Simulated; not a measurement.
# GaPO4 (gallium phosphate): the cost of one run

Computed with an electronic-structure code (DFT LDA, scalar-relativistic, plane waves, PAW, unless a step's input says otherwise).

### 1 The system as given

It takes space group Cmcm (No. 63, orthorhombic). Conventional cell: a = 5.250 Å, b = 7.550 Å, c = 6.050 Å, α = 90.00°, β = 90.00°, γ = 90.00°. Ga (site symmetry 2/m) has 6 O at 1.81 to 1.98 Å as nearest neighbours. P (site symmetry m2m) has 4 O at 1.64 to 1.66 Å as nearest neighbours. Around O (site symmetry m) lie 1 P at 1.66 Å and 1 Ga at 1.81 Å. Around O (site symmetry m) lie 1 P at 1.64 Å and 2 Ga at 1.98 Å.

Structure file:

```
CELL_PARAMETERS angstrom
2.62500 3.77500 0.00000
-2.62500 3.77500 0.00000
0.00000 0.00000 6.05000
ATOMIC_POSITIONS crystal
Ga 0.00000 0.00000 0.00000
Ga 0.00000 0.00000 0.50000
P 0.35750 0.35750 0.25000
P 0.64250 0.64250 0.75000
O 0.23950 0.23950 0.01880
O 0.76050 0.76050 0.51880
O 0.23950 0.23950 0.48120
O 0.76050 0.76050 0.98120
O 0.73840 0.22280 0.25000
O 0.26160 0.77720 0.75000
O 0.22280 0.73840 0.25000
O 0.77720 0.26160 0.75000
```

### 2 Relaxing cell and atoms: GaPO4 (gallium phosphate), no spin

input.yaml reads:

```yaml
crystal:
  lattice:
    - [2.625, 3.775, 0.0]
    - [-2.625, 3.775, 0.0]
    - [0.0, 0.0, 6.05]
  atoms:
    - { symbol: Ga, position: [0.0, 0.0, 0.0] }
    - { symbol: Ga, position: [0.0, 0.0, 0.5] }
    - { symbol: P, position: [0.3575, 0.3575, 0.25] }
    - { symbol: P, position: [0.6425, 0.6425, 0.75] }
    - { symbol: O, position: [0.2395, 0.2395, 0.0188] }
    - { symbol: O, position: [0.7605, 0.7605, 0.5188] }
    - { symbol: O, position: [0.2395, 0.2395, 0.4812] }
    - { symbol: O, position: [0.7605, 0.7605, 0.9812] }
    - { symbol: O, position: [0.7384, 0.2228, 0.25] }
    - { symbol: O, position: [0.2616, 0.7772, 0.75] }
    - { symbol: O, position: [0.2228, 0.7384, 0.25] }
    - { symbol: O, position: [0.7772, 0.2616, 0.75] }
scf:
  occupations: { method: fixed }
output:
  forces: true
  stress: true
  eigenvalues: true
  write_density: true
  write_potential: true
  elf: true
  volumetric_format: npy
hamiltonian:
  xc: lda
kpoints:
  mp_grid: { grid: [5, 5, 4] }
basis:
  ecutwfc: 600
relax:
  f_tol: 0.004
  max_steps: 80
  cell: { stress_tol: 0.05 }
```

On the command line:

```sh
> dft run input.yaml --threads 8 --pin off --max-ram 16384MiB --backend cpu --events-out ev --progress --plain --runs-dir out
```

What time and memory should one allow on 8 threads of Arm Neoverse N1, shared host?

About 54 s, with a peak of 0.91 GiB.
